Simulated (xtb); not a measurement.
**GFN2-xTB run of C2H9B2P (SMILES B/C=C\[BH2-][PH3+])**

We compute a structure relaxation of C2H9B2P. 

Program for the calculation: xtb 6.7.1 later snapshot.

5 further runs of the same task are left out: 2 that didn't finish, 3 set aside as unsound or not needed.

## Step 1: Starting point

C2H9B2P: 14 atoms, total charge 0, spin state singlet. As SMILES, `B/C=C\[BH2-][PH3+]`. The coordinates come from a GFN2-xTB relaxation. This is one conformer, not always the lowest. The run starts from this shape.

Bond lengths: B1–C2 1.520 Å, C2–C3 1.352 Å, C3–B4 1.587 Å, B4–P5 1.927 Å, B1–H6 1.172 Å, B1–H7 1.181 Å, C2–H8 1.091 Å, C3–H9 1.091 Å, B4–H10 1.200 Å, B4–H11 1.200 Å, P5–H12 1.382 Å, P5–H13 1.382 Å, P5–H14 1.389 Å. Some angles: B1–C2–C3 127.4°, C2–C3–B4 134.3°, C3–B4–P5 119.6°, B1–C2–H8 117.0°, C3–C2–H8 115.5°, C2–B1–H6 120.7°, C2–B1–H7 121.2°, C2–C3–H9 115.4°, B4–C3–H9 110.3°, C3–B4–H10 111.1°.

## Step 2: A geometry optimisation at GFN2-xTB

input.xyz

```xyz
14
start
B     -1.527910    -0.991240     0.922480
C     -0.163020    -1.635200     0.738590
C      0.928020    -1.095360     0.150070
B      1.238440     0.299170    -0.541260
P     -0.140020     1.642630    -0.636680
H     -2.402160    -1.578080     1.438250
H     -1.739430     0.111240     0.555040
H     -0.039320    -2.651030     1.116950
H      1.811800    -1.734460     0.125330
H      2.113990     0.882330     0.035580
H      1.525340     0.151100    -1.696840
H     -1.298510     1.526970    -1.382140
H     -0.663390     2.304690     0.458270
H      0.356170     2.767230    -1.283650
```

Run with:

```
$ xtb input.xyz --chrg 0 --opt vtight -P 1 | tee out.txt
```

Log:

```text
* xtb version 6.7.1
[...]
          :  # basis functions                  35          :
[...]
          :  # electrons                        28          :
[...]
          :  Hamiltonian                  GFN2-xTB          :
[...]
          :  net charge                          0          :
          :  unpaired electrons                  0          :
[...]
   *** convergence criteria satisfied after 13 iterations ***
[...]
   *** GEOMETRY OPTIMIZATION CONVERGED AFTER 9 ITERATIONS ***
[...]
   *** convergence criteria satisfied after 3 iterations ***
[...]
         ::                     SUMMARY                     ::
         :::::::::::::::::::::::::::::::::::::::::::::::::::::
         :: total energy             -13.792753589713 Eh    ::
         :: gradient norm              0.000064350320 Eh/a0 ::
         :: HOMO-LUMO gap              3.123703920266 eV    ::
         ::.................................................::
         :: SCC energy               -13.974997558013 Eh    ::
         :: -> isotropic ES            0.052787552895 Eh    ::
         :: -> anisotropic ES          0.009322609059 Eh    ::
         :: -> anisotropic XC          0.006872369403 Eh    ::
         :: -> dispersion             -0.009256150559 Eh    ::
         :: repulsion energy           0.182243968299 Eh    ::
         :: add. restraining           0.000000000000 Eh    ::
         :: total charge              -0.000000000000 e     ::
         :::::::::::::::::::::::::::::::::::::::::::::::::::::
[...]
        14        2.0000           -0.3727742             -10.1437 (HOMO)
        15                         -0.2579802              -7.0200 (LUMO)
[...]
     #   Z          covCN         q      C6AA      α(0)
     1   5          2.779     0.222    17.978     7.090
     2   6          2.809    -0.127    31.227     9.155
     3   6          2.811    -0.073    29.797     8.943
     4   5          3.703     0.147    20.050     7.245
     5  15          3.891     0.038   158.527    22.617
     6   1          0.938    -0.110     5.929     3.807
     7   1          0.935    -0.110     5.907     3.800
     8   1          0.925     0.008     2.921     2.673
     9   1          0.924     0.019     2.742     2.590
    10   1          0.927    -0.087     5.141     3.546
    11   1          0.927    -0.087     5.138     3.545
    12   1          0.977     0.058     2.214     2.325
    13   1          0.977     0.058     2.214     2.325
    14   1          0.977     0.043     2.403     2.422
[...]
molecular dipole:
                 x           y           z       tot (Debye)
 q only:       -0.259       1.005      -0.331
   full:       -0.371       1.028      -0.304       2.883
molecular quadrupole (traceless):
[...]
          | TOTAL ENERGY              -13.792753589713 Eh   |
          | GRADIENT NORM               0.000064350320 Eh/α |
          | HOMO-LUMO GAP               3.123703920266 eV   |
           -------------------------------------------------
[...]
```

Standard error:

```text
normal termination of xtb
```

Run time: 0.075 s. Hardware: 1 thread of Arm Neoverse V1, shared host.

Step by step:

| step | energy from the first frame kept (eV) |
| --- | --- |
| 0 | 0.0000 |
| 1 | 0.0000 |
| 2 | -0.0001 |
| 3 | -0.0001 |
| 4 | -0.0001 |
| 5 | -0.0001 |
| 6 | -0.0001 |
| 7 | -0.0001 |
| 8 | -0.0001 |

After the run. Bond lengths: B1–C2 1.520 Å, C2–C3 1.352 Å, C3–B4 1.587 Å, B4–P5 1.927 Å, B1–H6 1.172 Å, B1–H7 1.181 Å, C2–H8 1.090 Å, C3–H9 1.091 Å, B4–H10 1.200 Å, B4–H11 1.200 Å, P5–H12 1.382 Å, P5–H13 1.382 Å, P5–H14 1.389 Å. Some angles: B1–C2–C3 127.4°, C2–C3–B4 134.3°, C3–B4–P5 119.6°, B1–C2–H8 117.0°, C3–C2–H8 115.6°, C2–B1–H6 120.7°, C2–B1–H7 121.2°, C2–C3–H9 115.4°, B4–C3–H9 110.3°, C3–B4–H10 111.1°.

## Step 3: Summary of results

At GFN2-xTB:

| quantity | value |
| --- | --- |
| total energy at the end | -13.79275 Eh |
| dipole moment | 2.88 D |
| HOMO energy | -10.14 eV |
| LUMO energy | -7.02 eV |
| HOMO–LUMO gap | 3.12 eV |
| dispersion energy | -24.30 kJ/mol |
| mean polarisability (D4 model) | 82.1 bohr³ |

What this shows: At the final geometry: Bond lengths: B1–C2 1.520 Å, C2–C3 1.352 Å, C3–B4 1.587 Å, B4–P5 1.927 Å, B1–H6 1.172 Å, B1–H7 1.181 Å, C2–H8 1.090 Å, C3–H9 1.091 Å, B4–H10 1.200 Å, B4–H11 1.200 Å, P5–H12 1.382 Å, P5–H13 1.382 Å, P5–H14 1.389 Å. Some angles: B1–C2–C3 127.4°, C2–C3–B4 134.3°, C3–B4–P5 119.6°, B1–C2–H8 117.0°, C3–C2–H8 115.6°, C2–B1–H6 120.7°, C2–B1–H7 121.2°, C2–C3–H9 115.4°, B4–C3–H9 110.3°, C3–B4–H10 111.1°. The optimisation took 9 steps and changed the energy by -0.000 eV. Mulliken charges run from -0.13 on C2 to +0.22 on B1.
